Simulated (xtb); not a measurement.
# C2H10AlAs (SMILES CC[AsH2+][AlH3-]): GFN1-xTB

What is the energy change on altering one bond length of C2H10AlAs at GFN1-xTB? 

Program for the calculation: xtb 6.7.1.

14 further runs of the same task are left out: 14 set aside as unsound or not needed.

### 1 The molecule

The species is C2H10AlAs (14 atoms), meant as a singlet with charge 0. SMILES: `CC[AsH2+][AlH3-]`. The shape comes from GFN2-xTB, which is rough for such elements, and wasn't checked as a minimum. This is one conformer, not always the lowest.

Bond lengths: C1–C2 1.524 Å, C2–As3 1.966 Å, As3–Al4 2.617 Å, C1–H5 1.091 Å, C1–H6 1.089 Å, C1–H7 1.091 Å, C2–H8 1.096 Å, C2–H9 1.096 Å, As3–H10 1.502 Å, As3–H11 1.501 Å, Al4–H12 1.574 Å, Al4–H13 1.573 Å, Al4–H14 1.561 Å. Some angles: C1–C2–As3 114.7°, C2–As3–Al4 91.0°, C1–C2–H8 110.4°, C1–C2–H9 110.4°, As3–C2–H8 107.0°, As3–C2–H9 107.3°, C2–C1–H5 110.6°, C2–C1–H6 110.8°, C2–C1–H7 110.5°, C2–As3–H10 96.4°.

### 2 Energy and forces at GFN1-xTB

The input, coord:

```
$coord
     -1.465860554872      3.753147261597     -0.368855642266  c
     -1.189903848893      0.898923820223     -0.092426504755  c
      2.316426283566     -0.330947736206     -0.113024519514  as
      0.781893081325     -4.977859865705      0.597229044427  al
     -0.506011964391      4.726526291130      1.173576615176  h
     -3.449619451459      4.301564680224     -0.345593113672  h
     -0.637442416359      4.391440054712     -2.145406069288  h
     -2.047801714951      0.257739746138      1.679947627531  h
     -2.192724811448     -0.074474106572     -1.619835439507  h
      3.174664300326      1.194779342295     -2.347266613920  h
      3.360537761944      1.629227378346      1.652471009679  h
     -0.883144607083     -4.957450823560     -1.868239938589  h
     -0.556694419054     -4.290755446792      3.161927546246  h
      3.295682361347     -6.521841698570      0.635495998450  h
$end
```

Started as:

```console
$ xtb --grad --chrg 0 --gfn 1 -P 1 -- coord > xtb.out 2> xtb.err
```

Output:

```text
* xtb version 6.7.1
[...]
          :  # basis functions                  48          :
[...]
          :  # electrons                        26          :
[...]
          :  Hamiltonian                  GFN1-xTB          :
[...]
          :  net charge                          0          :
          :  unpaired electrons                  0          :
[...]
   *** convergence criteria satisfied after 11 iterations ***
[...]
         ::                     SUMMARY                     ::
         :::::::::::::::::::::::::::::::::::::::::::::::::::::
         :: total energy             -13.267212384279 Eh    ::
         :: gradient norm              0.016386270783 Eh/a0 ::
         :: HOMO-LUMO gap              5.518376079537 eV    ::
         ::.................................................::
         :: SCC energy               -13.385361667642 Eh    ::
         :: -> electrostatic           0.014434292837 Eh    ::
         :: repulsion energy           0.123221166175 Eh    ::
         :: dispersion energy         -0.005071882811 Eh    ::
         :: halogen bond corr.         0.000000000000 Eh    ::
         :: add. restraining           0.000000000000 Eh    ::
         :: total charge              -0.000000000000 e     ::
         :::::::::::::::::::::::::::::::::::::::::::::::::::::
[...]
        13        2.0000           -0.4298816             -11.6977 (HOMO)
        14                         -0.2270850              -6.1793 (LUMO)
[...]
     #   Z sym  total        # sym  WBO       # sym  WBO       # sym  WBO
 ---------------------------------------------------------------------------
     1   6 c    3.996 --     2 c    1.026     7 h    0.989     5 h    0.989
                             6 h    0.982
     2   6 c    3.993 --     1 c    1.026     3 as   0.978     9 h    0.966
                             8 h    0.965
     3  33 as   3.333 --     2 c    0.978    11 h    0.946    10 h    0.945
                             4 al   0.380
     4  13 al   3.066 --    14 h    0.872    12 h    0.849    13 h    0.848
                             3 as   0.380
     5   1 h    1.006 --     1 c    0.989
     6   1 h    1.005 --     1 c    0.982
     7   1 h    1.006 --     1 c    0.989
     8   1 h    1.003 --     2 c    0.965
     9   1 h    1.003 --     2 c    0.966
[...]
          | TOTAL ENERGY              -13.267212384279 Eh   |
          | GRADIENT NORM               0.016386270783 Eh/α |
          | HOMO-LUMO GAP               5.518376079537 eV   |
           -------------------------------------------------
[...]
```

Standard error:

```text
normal termination of xtb
```

It took 0.047 s on 1 thread of AMD EPYC 9R14 (Zen 4), shared host.

### 3 The distorted shape

The input, .CHRG:

```
0
```

The input, .UHF:

```
0
```

The input, in.coord:

```
$coord angs
    -1.3323130     2.1813160    -0.1919200  C
    -1.1862830     0.6709260    -0.0456400  C
     1.2258000    -0.1751300    -0.0598100  As
     0.4137600    -2.6341700     0.3160400  Al
    -0.8243830     2.6964060     0.6243000  H
    -2.3820730     2.4715260    -0.1796100  H
    -0.8939330     2.5190860    -1.1320300  H
    -1.6402630     0.3316260     0.8922600  H
    -1.7169530     0.1558260    -0.8539100  H
     1.6799600     0.6322500    -1.2421200  H
     1.7783200     0.8621500     0.8744500  H
    -0.4673400    -2.6233700    -0.9886300  H
    -0.2945900    -2.2705700     1.6732200  H
     1.7440000    -3.4512100     0.3362900  H
$end
```

Started as:

```console
$ xtb in.coord --json --gfn1 --grad > out.txt
```

Output:

```text
* xtb version 6.7.1
[...]
[WARNING] Please study the warnings concerning your input carefully
-1- prog_main_parseArguments: The use of '--gfn1' is discouraged, please use '--gfn 1' next time
########################################################################
[...]
          :  # basis functions                  48          :
[...]
          :  # electrons                        26          :
[...]
          :  Hamiltonian                  GFN1-xTB          :
[...]
          :  net charge                          0          :
          :  unpaired electrons                  0          :
[...]
   *** convergence criteria satisfied after 13 iterations ***
[...]
         ::                     SUMMARY                     ::
         :::::::::::::::::::::::::::::::::::::::::::::::::::::
         :: total energy             -13.221540655471 Eh    ::
         :: gradient norm              0.061487887428 Eh/a0 ::
         :: HOMO-LUMO gap              2.950427040265 eV    ::
         ::.................................................::
         :: SCC energy               -13.334664176667 Eh    ::
         :: -> electrostatic           0.014530007153 Eh    ::
         :: repulsion energy           0.117997960947 Eh    ::
         :: dispersion energy         -0.004874439752 Eh    ::
         :: halogen bond corr.         0.000000000000 Eh    ::
         :: add. restraining           0.000000000000 Eh    ::
         :: total charge               0.000000000000 e     ::
         :::::::::::::::::::::::::::::::::::::::::::::::::::::
[...]
        13        2.0000           -0.4231317             -11.5140 (HOMO)
        14                         -0.3147055              -8.5636 (LUMO)
[...]
     #   Z sym  total        # sym  WBO       # sym  WBO       # sym  WBO
 ---------------------------------------------------------------------------
     1   6 C    3.997 --     2 C    1.040     5 H    0.987     7 H    0.987
                             6 H    0.965
     2   6 C    3.980 --     1 C    1.040     9 H    0.976     8 H    0.976
                             3 As   0.899
     3  33 As   3.344 --    11 H    0.952    10 H    0.951     2 C    0.899
                             4 Al   0.408
     4  13 Al   3.111 --    14 H    0.867    12 H    0.847    13 H    0.846
                             3 As   0.408
     5   1 H    1.007 --     1 C    0.987
     6   1 H    1.002 --     1 C    0.965
     7   1 H    1.007 --     1 C    0.987
     8   1 H    1.008 --     2 C    0.976
     9   1 H    1.008 --     2 C    0.976
[...]
          | TOTAL ENERGY              -13.221540655471 Eh   |
          | GRADIENT NORM               0.061487887428 Eh/α |
          | HOMO-LUMO GAP               2.950427040265 eV   |
           -------------------------------------------------
[...]
```

Standard error:

```text
normal termination of xtb
```

It took 0.043 s on 1 thread of AMD EPYC 9R14 (Zen 4), shared host.

### 4 Summary of results

Level: GFN1-xTB.

```
                                                          quantity          value
                                         first shape: total energy   -13.26721 Eh
                                        first shape: dipole moment         3.68 D
                                          first shape: HOMO energy      -11.70 eV
                                          first shape: LUMO energy       -6.18 eV
                                        first shape: HOMO–LUMO gap        5.52 eV
                                    first shape: dispersion energy  -13.32 kJ/mol
                             first shape: largest force on an atom     0.466 eV/Å
                                     distorted shape: total energy   -13.22154 Eh
                                    distorted shape: dipole moment         3.41 D
                                      distorted shape: HOMO energy      -11.51 eV
                                      distorted shape: LUMO energy       -8.56 eV
                                    distorted shape: HOMO–LUMO gap        2.95 eV
                                distorted shape: dispersion energy  -12.80 kJ/mol
                         distorted shape: largest force on an atom     2.525 eV/Å
energy change with the C2–As3 bond stretched from 1.966 to 2.556 Å       1.243 eV
```

**Reading.** With the C2–As3 bond stretched from 1.966 to 2.556 Å the energy rises by 1.24 eV (29 kcal/mol). The first shape isn't relaxed at this level, so the change isn't measured from a minimum. The largest force (first shape) is 0.47 eV/Å: the shape isn't a stationary point for this species at this level. Mulliken charges (first shape) run from -0.16 on H12 to +0.28 on Al4. Mulliken charges (distorted shape) run from -0.16 on H12 to +0.26 on Al4.
